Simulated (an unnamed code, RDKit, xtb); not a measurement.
# C4H8N2Si: which of the isomers drawn lies lowest?

Which of a sample of isomers of C4H8N2Si is the most stable in the gas at 298.15 K, and what are its properties? The sample is small against all isomers, and the most stable one of this formula need not be in it.

Plan: many cheap relaxations first (GFN2-xTB), then density-functional screening, relaxation at PBE0-D3(BJ)/def2-SVP, vibrations (at GFN2-xTB) and a final energy. The numbers are computed, not measured.

### Step 1. Possible bonding patterns

Isomers were taken from a list of plausible structures; this is a sample, not all of them. That gives 12 candidates.

```csv
label,SMILES,spin
c020,Cc1cc([SiH3])n[nH]1,singlet
c043,Cc1cn[nH]c1[SiH3],singlet
c052,Cn1cc([SiH3])cn1,singlet
c056,Cc1cnn([SiH3])c1,singlet
c430,Cc1c[nH]nc1[SiH3],singlet
c515,Cc1n[nH]cc1[SiH3],singlet
c658,Cc1[nH]ncc1[SiH3],singlet
c717,Cc1ccn([SiH3])n1,singlet
c761,Cc1cc([SiH3])[nH]n1,singlet
c836,Cn1ccc([SiH3])n1,singlet
c861,Cn1nccc1[SiH3],singlet
c973,Cc1ccnn1[SiH3],singlet
```

Candidates are built by distance geometry, with a force field where one applies, in up to four conformers (letters a to d).

### Step 2. Search with GFN2-xTB

All 12 starts are relaxed the same way. One of them, c717a (taken from a list of positional isomers, embedded by distance geometry and MMFF94), in full:

Input file start.xyz:

```xyz
15
c717a
C      1.097015    -1.650127    -0.602913
C      0.294774    -0.408674    -0.277683
C     -0.931004    -0.295844     0.412562
C     -1.187502     1.072826     0.370740
N     -0.210489     1.623266    -0.410131
N      0.684391     0.758043    -0.833452
Si    -0.141599     3.359706    -0.798879
H      1.155156    -1.884057    -1.640072
H      0.613959    -2.504580    -0.085749
H      2.131565    -1.550433    -0.152312
H     -1.467388    -1.036165     0.933260
H     -2.036488     1.644530     0.820671
H     -1.319694     4.103111    -0.195164
H     -0.213362     3.604597    -2.288552
H      1.123261     3.980972    -0.278664
```

Command:

```bash
xtb start.xyz --gfn 2 --opt
```

Standard output (excerpt; [...] marks lines left out):

```text
* xtb version 6.7.1
[...]
          :  # basis functions                  42          :
[...]
          :  # electrons                        38          :
[...]
          :  Hamiltonian                  GFN2-xTB          :
[...]
          :  net charge                          0          :
          :  unpaired electrons                  0          :
[...]
   *** convergence criteria satisfied after 14 iterations ***
[...]
   *** GEOMETRY OPTIMIZATION CONVERGED AFTER 9 ITERATIONS ***
[...]
   *** convergence criteria satisfied after 3 iterations ***
[...]
         ::                     SUMMARY                     ::
         :::::::::::::::::::::::::::::::::::::::::::::::::::::
         :: total energy             -20.235926945022 Eh    ::
         :: gradient norm              0.000664565345 Eh/a0 ::
         :: HOMO-LUMO gap              4.218191736699 eV    ::
         ::.................................................::
         :: SCC energy               -20.517701105837 Eh    ::
         :: -> isotropic ES            0.026303305349 Eh    ::
         :: -> anisotropic ES          0.002955351709 Eh    ::
         :: -> anisotropic XC          0.014930775451 Eh    ::
         :: -> dispersion             -0.011099816168 Eh    ::
         :: repulsion energy           0.281774160815 Eh    ::
         :: add. restraining           0.000000000000 Eh    ::
         :: total charge              -0.000000000000 e     ::
         :::::::::::::::::::::::::::::::::::::::::::::::::::::
[...]
        19        2.0000           -0.3756474             -10.2219 (HOMO)
        20                         -0.2206317              -6.0037 (LUMO)
[...]
     #   Z          covCN         q      C6AA      α(0)
     1   6 C        3.755    -0.109    22.640     6.785
     2   6 C        3.138     0.079    26.012     8.347
     3   6 C        3.015    -0.080    29.968     8.980
     4   6 C        3.038    -0.001    28.005     8.680
     5   7 N        2.917    -0.084    22.861     7.101
     6   7 N        2.069    -0.253    27.308     7.752
     7  14 Si       3.655     0.485    97.849    18.963
     8   1 H        0.925     0.051     2.306     2.375
     9   1 H        0.925     0.041     2.442     2.444
    10   1 H        0.925     0.051     2.306     2.375
    11   1 H        0.926     0.020     2.728     2.583
    12   1 H        0.926     0.019     2.752     2.594
    13   1 H        0.918    -0.085     5.078     3.524
    14   1 H        0.919    -0.067     4.548     3.335
[...]
molecular dipole:
                 x           y           z       tot (Debye)
 q only:       -0.085       0.680      -0.084
   full:       -0.365       0.345       0.167       1.347
molecular quadrupole (traceless):
[...]
          | TOTAL ENERGY              -20.235926945022 Eh   |
          | GRADIENT NORM               0.000664565345 Eh/α |
          | HOMO-LUMO GAP               4.218191736699 eV   |
           -------------------------------------------------
[...]
```

### Step 3. What the search left

12 of the 12 relaxations converged. 12 distinct structures remain:

```csv
label,start,SMILES after,spin,energy (kcal/mol)
c973a,drawn,Cc1ccnn1[SiH3],singlet,0.0
c717a,drawn,Cc1ccn([SiH3])n1,singlet,0.9
c056a,drawn,Cc1cnn([SiH3])c1,singlet,1.4
c861a,drawn,Cn1nccc1[SiH3],singlet,18.7
c052a,drawn,Cn1cc([SiH3])cn1,singlet,20.1
c658a,drawn,Cc1[nH]ncc1[SiH3],singlet,20.5
c043a,drawn,Cc1cn[nH]c1[SiH3],singlet,21.1
c761a,drawn,Cc1cc([SiH3])[nH]n1,singlet,21.1
c515a,drawn,Cc1n[nH]cc1[SiH3],singlet,21.4
c836a,drawn,Cn1ccc([SiH3])n1,singlet,21.5
c020a,drawn,Cc1cc([SiH3])n[nH]1,singlet,22.4
c430a,drawn,Cc1c[nH]nc1[SiH3],singlet,23.5
```

### Step 4. Single points on the low minima

A choice of the minima (the low ones first, few conformers of a pattern, up to a cap) and the lowest that fell apart get a single point at r2SCAN-D4/def2-SVP on the tight-binding geometry, and one at HF/STO-3G for comparison. The lowest singlets are also tried as triplets at the same geometry (label ending in t). The first, c973a:

Input file input.yaml:

```yaml
crystal:
  periodic: [false, false, false]
  atoms:
    - {symbol: C, position_ang: [-0.045079, -0.914632, -1.134682]}
    - {symbol: C, position_ang: [-0.285820, 0.115761, -0.093855]}
    - {symbol: C, position_ang: [-0.886447, 0.028864, 1.137557]}
    - {symbol: C, position_ang: [-0.816699, 1.332957, 1.660928]}
    - {symbol: "N", position_ang: [-0.224539, 2.145661, 0.820951]}
    - {symbol: "N", position_ang: [0.105290, 1.408384, -0.260006]}
    - {symbol: Si, position_ang: [0.932886, 2.204215, -1.584446]}
    - {symbol: H, position_ang: [-0.524572, -0.631185, -2.071079]}
    - {symbol: H, position_ang: [1.022575, -1.025693, -1.322760]}
    - {symbol: H, position_ang: [-0.446063, -1.870707, -0.808816]}
    - {symbol: H, position_ang: [-1.313813, -0.837654, 1.600000]}
    - {symbol: H, position_ang: [-1.174601, 1.692662, 2.606018]}
    - {symbol: H, position_ang: [0.114086, 2.019787, -2.786301]}
    - {symbol: H, position_ang: [2.224607, 1.533672, -1.761351]}
    - {symbol: H, position_ang: [1.043344, 3.586740, -1.156947]}
basis:
  gaussian:
    orbitals: def2-SVP
total_charge: 0
hamiltonian:
  xc: r2scan
  dispersion: d4
scf:
  lower_state_search: "off"
output:
  orbitals: {seedname: orbitals}
```

Command:

```bash
dft run input.yaml --threads 2 --pin off --max-ram 5220MiB --events-out events.jsonl --progress --plain --runs-dir runs
```

Standard output (excerpt; [...] marks lines left out):

```text
Warning: RAYON_NUM_THREADS=2 ignored (pool sized by the plan → 2); use --threads N
Functional definition: r2SCAN
  name "r2SCAN"
[...]
1636 factors; their error is unknown
[...]
mean field -15122.93460042 eV, -555.7575958720 hartree, gradient 8.6e-6 eV, S^2 0.000000; 0 other end points of the search recorded, 0 dependent functions left out
reference -15122.93461200 eV, -555.7575962976 hartree; 30, 30 occupied and 112, 112 virtual orbitals, 1636 factors
Total energy: -15123.04096225 eV, -555.7615045973 hartree
Checks for a lower state left out: stability, starts, cluster_reference, orbital_swaps, neighbouring_geometries, increment
```

Wall time 1.6 s (2 threads of Intel Xeon 6975P-C (Granite Rapids), shared host).

Relative energies in kcal/mol, each column from its lowest structure that stays in one piece:

```csv
label,SMILES,spin,GFN2-xTB,HF/STO-3G,r2SCAN-D4/def2-SVP
c717a,Cc1ccn([SiH3])n1,singlet,0.9,0.5,0.0
c973a,Cc1ccnn1[SiH3],singlet,0.0,0.0,1.1
c056a,Cc1cnn([SiH3])c1,singlet,1.4,1.1,1.8
c658a,Cc1[nH]ncc1[SiH3],singlet,20.5,14.9,5.6
c515a,Cc1n[nH]cc1[SiH3],singlet,21.4,15.8,5.8
c761a,Cc1cc([SiH3])[nH]n1,singlet,21.1,15.1,6.6
c043a,Cc1cn[nH]c1[SiH3],singlet,21.1,16.2,7.8
c020a,Cc1cc([SiH3])n[nH]1,singlet,22.4,14.4,7.9
c430a,Cc1c[nH]nc1[SiH3],singlet,23.5,17.1,9.5
c052a,Cn1cc([SiH3])cn1,singlet,20.1,18.1,11.3
c861a,Cn1nccc1[SiH3],singlet,18.7,18.0,11.8
c836a,Cn1ccc([SiH3])n1,singlet,21.5,18.5,13.1
c717at,Cc1ccn([SiH3])n1,triplet,–,–,103.4
c973at,Cc1ccnn1[SiH3],triplet,–,–,104.4
c056at,Cc1cnn([SiH3])c1,triplet,–,–,105.4
```

### Step 5. Relaxing the best candidates

6 candidates are relaxed at PBE0-D3(BJ)/def2-SVP (chosen among the lowest in one piece). The first, c717a:

Input file input.yaml:

```yaml
crystal:
  periodic: [false, false, false]
  atoms:
    - {symbol: C, position_ang: [1.087801, -1.589009, -0.586112]}
    - {symbol: C, position_ang: [0.283133, -0.367449, -0.313966]}
    - {symbol: C, position_ang: [-0.907916, -0.272289, 0.441341]}
    - {symbol: C, position_ang: [-1.246804, 1.051507, 0.390136]}
    - {symbol: "N", position_ang: [-0.309157, 1.690013, -0.350531]}
    - {symbol: "N", position_ang: [0.622130, 0.817159, -0.777413]}
    - {symbol: Si, position_ang: [-0.106814, 3.365202, -0.825725]}
    - {symbol: H, position_ang: [1.156724, -1.762384, -1.658459]}
    - {symbol: H, position_ang: [0.628774, -2.453027, -0.112478]}
    - {symbol: H, position_ang: [2.099145, -1.465651, -0.202986]}
    - {symbol: H, position_ang: [-1.422945, -1.068318, 0.939665]}
    - {symbol: H, position_ang: [-2.069799, 1.589784, 0.815038]}
    - {symbol: H, position_ang: [-1.247778, 4.051439, -0.218547]}
    - {symbol: H, position_ang: [-0.143127, 3.411404, -2.283913]}
    - {symbol: H, position_ang: [1.169229, 3.818788, -0.282388]}
basis:
  gaussian: {orbitals: def2-SVP}
scf: {lower_state_search: "off"}
relax: {f_tol: 0.006}
hamiltonian: {xc: pbe0, dispersion: d3bj}
```

Command:

```bash
dft run input.yaml --threads 2 --pin off --max-ram 5220MiB --events-out events.jsonl --progress --plain --runs-dir runs
```

Standard output (excerpt; [...] marks lines left out):

```text
Warning: RAYON_NUM_THREADS=2 ignored (pool sized by the plan → 2); use --threads N
[...]
Functional definition: PBE0
  name "PBE0"
[...]
1601 factors; integrals over basis functions are off by at most 6.5e-4 eV
[...]
mean field -15116.21557161 eV, -555.5106761179 hartree, gradient 4.1e-6 eV, S^2 0.000000; 0 other end points of the search recorded, 0 dependent functions left out
[...]
reference -15116.21560376 eV, -555.5106772991 hartree; 30, 30 occupied and 112, 112 virtual orbitals, 1601 factors
relax step   1: F+E_penalty+E_count = -15116.54204984 eV  Δ(F+E_penalty+E_count) = +0.000e0 eV  max|allowed force component| = 8.614e-1 eV/Å  Δτ_max = 0.0000 Å  (16 SCF iters, accepted)
[...]
relax step   6: F+E_penalty+E_count = -15116.61951945 eV  Δ(F+E_penalty+E_count) = -2.136e-5 eV  max|allowed force component| = 2.718e-2 eV/Å  Δτ_max = 0.0074 Å  (14 SCF iters, accepted)
[...]
Atom 6 at    -0.105720     3.369867    -0.827917 Å, force     0.000068     0.000224    -0.000029 eV/Å
Atom 7 at     1.168843    -1.788742    -1.668789 Å, force     0.000166     0.000492    -0.000112 eV/Å
Atom 8 at     0.643895    -2.491493    -0.117901 Å, force    -0.000039    -0.000236     0.000156 eV/Å
Atom 9 at     2.116858    -1.492500    -0.200633 Å, force     0.000131    -0.000115     0.000115 eV/Å
Atom 10 at    -1.449958    -1.082895     0.961543 Å, force    -0.000039     0.000733    -0.000381 eV/Å
Atom 11 at    -2.090421     1.598106     0.828570 Å, force    -0.000566     0.000766     0.000472 eV/Å
Atom 12 at    -1.262827     4.084761    -0.218405 Å, force     0.000502    -0.000631    -0.000260 eV/Å
Atom 13 at    -0.138785     3.481615    -2.310525 Å, force     0.000430    -0.000048     0.000423 eV/Å
Atom 14 at     1.179137     3.895229    -0.294324 Å, force    -0.000118     0.000178    -0.000414 eV/Å
Dipole moment:    -0.253136     0.114316     0.141456 e Å
Checks for a lower state left out: stability, starts, cluster_reference, orbital_swaps, neighbouring_geometries, increment
```

Wall time 16 s (2 threads of Intel Xeon 6975P-C (Granite Rapids), shared host).

Energy change by step (eV): 0.0000, -0.0720, -0.0771, -0.0774, -0.0774, -0.0775, -0.0775.

After the run. Bond lengths: C1–C2 1.492 Å, C2–C3 1.421 Å, C3–C4 1.376 Å, C4–N5 1.362 Å, C2–N6 1.324 Å, N5–N6 1.348 Å, N5–Si7 1.776 Å, C1–H8 1.100 Å, C1–H9 1.098 Å, C1–H10 1.100 Å, C3–H11 1.088 Å, C4–H12 1.088 Å, Si7–H13 1.490 Å, Si7–H14 1.487 Å, Si7–H15 1.487 Å. Some angles: C1–C2–C3 128.1°, C1–C2–N6 121.3°, C3–C2–N6 110.6°, C2–C3–C4 104.8°, C3–C4–N5 106.9°, C4–N5–N6 111.5°, C4–N5–Si7 131.4°, N6–N5–Si7 117.1°, C2–N6–N5 106.2°, C2–C1–H8 111.0°.

### Step 6. Ranking at PBE0-D3(BJ)/def2-SVP

```csv
label,spin,r2SCAN-D4/def2-SVP (kcal/mol),"PBE0-D3(BJ)/def2-SVP, relaxed (kcal/mol)",time
c717a,singlet,0.0,0.0,16 s
c973a,singlet,1.1,0.1,95 s
c056a,singlet,1.8,1.5,35 s
c658a,singlet,5.6,5.1,16 s
c515a,singlet,5.8,5.4,17 s
c761a,singlet,6.6,6.6,18 s
```

c717a: Bond lengths: C1–C2 1.492 Å, C2–C3 1.421 Å, C3–C4 1.376 Å, C4–N5 1.362 Å, C2–N6 1.324 Å, N5–N6 1.348 Å, N5–Si7 1.776 Å, C1–H8 1.100 Å, C1–H9 1.098 Å, C1–H10 1.100 Å, C3–H11 1.088 Å, C4–H12 1.088 Å, Si7–H13 1.490 Å, Si7–H14 1.487 Å, Si7–H15 1.487 Å. Some angles: C1–C2–C3 128.1°, C1–C2–N6 121.3°, C3–C2–N6 110.6°, C2–C3–C4 104.8°, C3–C4–N5 106.9°, C4–N5–N6 111.5°, C4–N5–Si7 131.4°, N6–N5–Si7 117.1°, C2–N6–N5 106.2°, C2–C1–H8 111.0°.

c973a: Bond lengths: C1–C2 1.489 Å, C2–C3 1.381 Å, C3–C4 1.415 Å, C4–N5 1.318 Å, C2–N6 1.370 Å, N5–N6 1.352 Å, N6–Si7 1.779 Å, C1–H8 1.101 Å, C1–H9 1.102 Å, C1–H10 1.098 Å, C3–H11 1.088 Å, C4–H12 1.090 Å, Si7–H13 1.490 Å, Si7–H14 1.487 Å, Si7–H15 1.487 Å. Some angles: C1–C2–C3 130.3°, C1–C2–N6 123.6°, C3–C2–N6 106.1°, C2–C3–C4 105.0°, C3–C4–N5 111.4°, C4–N5–N6 105.6°, C2–N6–N5 111.9°, C2–N6–Si7 133.7°, N5–N6–Si7 114.4°, C2–C1–H8 112.0°.

c056a: Bond lengths: C1–C2 1.492 Å, C2–C3 1.421 Å, C2–C4 1.379 Å, C3–N5 1.320 Å, C4–N6 1.366 Å, N5–N6 1.345 Å, N6–Si7 1.777 Å, C1–H8 1.099 Å, C1–H9 1.102 Å, C1–H10 1.102 Å, C3–H11 1.091 Å, Si7–H12 1.487 Å, Si7–H13 1.490 Å, Si7–H14 1.487 Å, C4–H15 1.089 Å. Some angles: C1–C2–C3 128.2°, C1–C2–C4 128.5°, C3–C2–C4 103.3°, C2–C3–N5 112.1°, C2–C4–N6 107.6°, C3–N5–N6 105.6°, C4–N6–N5 111.3°, C4–N6–Si7 131.4°, N5–N6–Si7 117.3°, C2–C1–H8 111.2°.

c658a: Bond lengths: C1–C2 1.488 Å, C2–C4 1.395 Å, C3–C4 1.422 Å, C2–N5 1.352 Å, C3–N6 1.322 Å, N5–N6 1.332 Å, C4–Si7 1.855 Å, C1–H8 1.101 Å, C1–H9 1.101 Å, C1–H10 1.100 Å, N5–H11 1.013 Å, C3–H12 1.090 Å, Si7–H13 1.498 Å, Si7–H14 1.498 Å, Si7–H15 1.493 Å. Some angles: C1–C2–C4 131.3°, C1–C2–N5 122.8°, C4–C2–N5 105.9°, C2–C4–C3 103.4°, C2–C4–Si7 128.0°, C3–C4–Si7 128.6°, C4–C3–N6 112.4°, C2–N5–N6 114.1°, C3–N6–N5 104.2°, C2–C1–H8 111.1°.

### Step 7. Vibrations and thermal terms

The lowest few in one piece go on as finalists. In this search the thermal terms come from GFN2-xTB at its own nearest minimum. The first, c717a:

Input file start.xyz:

```xyz
15
c717a
C      1.092471    -1.605542    -0.586425
C      0.279653    -0.385472    -0.307789
C     -0.917225    -0.284150     0.450746
C     -1.255399     1.048853     0.397603
N     -0.301378     1.670063    -0.350885
N      0.633453     0.799471    -0.781207
Si    -0.105720     3.369867    -0.827917
H      1.168843    -1.788742    -1.668789
H      0.643895    -2.491493    -0.117901
H      2.116858    -1.492500    -0.200633
H     -1.449958    -1.082895     0.961543
H     -2.090421     1.598106     0.828570
H     -1.262827     4.084761    -0.218405
H     -0.138785     3.481615    -2.310525
H      1.179137     3.895229    -0.294324
```

Command:

```bash
xtb start.xyz --gfn 2 --ohess tight
```

Standard output (excerpt; [...] marks lines left out):

```text
* xtb version 6.7.1
[...]
          :  # basis functions                  42          :
[...]
          :  # electrons                        38          :
[...]
          :  Hamiltonian                  GFN2-xTB          :
[...]
          :  net charge                          0          :
          :  unpaired electrons                  0          :
[...]
   *** convergence criteria satisfied after 13 iterations ***
[...]
   *** GEOMETRY OPTIMIZATION CONVERGED AFTER 7 ITERATIONS ***
[...]
   *** convergence criteria satisfied after 3 iterations ***
[...]
         ::                     SUMMARY                     ::
         :::::::::::::::::::::::::::::::::::::::::::::::::::::
         :: total energy             -20.235927263469 Eh    ::
         :: gradient norm              0.000221066042 Eh/a0 ::
         :: HOMO-LUMO gap              4.217979994461 eV    ::
         ::.................................................::
         :: SCC energy               -20.517649229629 Eh    ::
         :: -> isotropic ES            0.026296737650 Eh    ::
         :: -> anisotropic ES          0.002953993385 Eh    ::
         :: -> anisotropic XC          0.014935266498 Eh    ::
         :: -> dispersion             -0.011099939198 Eh    ::
         :: repulsion energy           0.281721966160 Eh    ::
         :: add. restraining           0.000000000000 Eh    ::
         :: total charge              -0.000000000000 e     ::
         :::::::::::::::::::::::::::::::::::::::::::::::::::::
[...]
        19        2.0000           -0.3756716             -10.2225 (HOMO)
        20                         -0.2206636              -6.0046 (LUMO)
[...]
molecular dipole:
                 x           y           z       tot (Debye)
 q only:       -0.086       0.678      -0.083
   full:       -0.366       0.344       0.168       1.346
molecular quadrupole (traceless):
[...]
          | TOTAL ENERGY              -20.235927263474 Eh   |
          | TOTAL ENTHALPY            -20.117541742330 Eh   |
          | TOTAL FREE ENERGY         -20.158205318578 Eh   |
          | GRADIENT NORM               0.000221385562 Eh/α |
[...]
```

### Step 8. Thermal terms of the finalists

As xtb prints them, at 298.15 K, with its own treatment of low modes:

```csv
label,SMILES,spin,lowest mode (cm⁻¹),zero-point (kcal/mol),G − E (kcal/mol)
c717a,Cc1ccn([SiH3])n1,singlet,81i,68.9,48.8
c973a,Cc1ccnn1[SiH3],singlet,56i,69.2,49.3
c056a,Cc1cnn([SiH3])c1,singlet,15i,69.1,48.1
c658a,Cc1[nH]ncc1[SiH3],singlet,44i,69.2,49.1
c515a,Cc1n[nH]cc1[SiH3],singlet,70i,69.1,49.3
c761a,Cc1cc([SiH3])[nH]n1,singlet,69i,69.1,48.9
```

c717a, c973a, c056a, c658a, c515a, c761a keep an imaginary mode, so the thermal terms were not taken at a true minimum.

### Step 9. Last filter: a higher level

Each finalist gets a single point at CCSD(T)/def2-SVP + MP2/def2-TZVPP - MP2/def2-SVP.

c717a, CCSD(T)/def2-SVP:

Input file input.yaml:

```yaml
crystal:
  periodic: [false, false, false]
  atoms:
    - {symbol: C, position_ang: [1.092471, -1.605542, -0.586425]}
    - {symbol: C, position_ang: [0.279653, -0.385472, -0.307789]}
    - {symbol: C, position_ang: [-0.917225, -0.284150, 0.450746]}
    - {symbol: C, position_ang: [-1.255399, 1.048853, 0.397603]}
    - {symbol: N, position_ang: [-0.301378, 1.670063, -0.350885]}
    - {symbol: N, position_ang: [0.633453, 0.799471, -0.781207]}
    - {symbol: Si, position_ang: [-0.105720, 3.369867, -0.827917]}
    - {symbol: H, position_ang: [1.168843, -1.788742, -1.668789]}
    - {symbol: H, position_ang: [0.643895, -2.491493, -0.117901]}
    - {symbol: H, position_ang: [2.116858, -1.492500, -0.200633]}
    - {symbol: H, position_ang: [-1.449958, -1.082895, 0.961543]}
    - {symbol: H, position_ang: [-2.090421, 1.598106, 0.828570]}
    - {symbol: H, position_ang: [-1.262827, 4.084761, -0.218405]}
    - {symbol: H, position_ang: [-0.138785, 3.481615, -2.310525]}
    - {symbol: H, position_ang: [1.179137, 3.895229, -0.294324]}
basis:
  gaussian:
    orbitals: def2-SVP
correlation:
  method: ccsd_t
  frozen_orbitals: {C: 1, H: 0, "N": 1, Si: 5}
```

Command:

```bash
dft run input.yaml --threads 2 --pin off --max-ram 5220MiB --events-out events.jsonl --progress --plain --runs-dir runs
```

Standard output (excerpt; [...] marks lines left out):

```text
Warning: RAYON_NUM_THREADS=2 ignored (pool sized by the plan → 2); use --threads N
Functional definition: HF
  name "HF"
[...]
1453 factors; integrals over basis functions are off by at most 1.2e-3 eV
[...]
mean field -15065.95193533 eV, -553.6635215543 hartree, gradient 2.6e-6 eV, S^2 0.000000; 0 other end points of the search recorded, 0 dependent functions left out
11 core orbitals not correlated: weight in the atoms' cores, before any rotation towards them, 1.000 or more for the frozen orbitals, at most 0.000 for the correlated occupied ones
reference -15065.95193533 eV, -553.6635215543 hartree; 19, 19 occupied and 112, 112 virtual orbitals, 1453 factors
second order -26.26271636 eV of doubles, -0.00000000 eV of singles
cycle   1  -26.69758342 eV  change   -4.3e-1 eV  update   1.3e-1
[...]
cycle   9  -27.69025026 eV  change   -2.3e-5 eV  update   4.0e-5
perturbative correction -1.08609286 eV, -0.0399131763 hartree
Total energy: -15094.72827844 eV, -554.7210326585 hartree
```

It took 14 s on 2 threads of Intel Xeon 6975P-C (Granite Rapids), shared host; peak memory 1.2 GiB.

(Continued in part 2 of 2.)
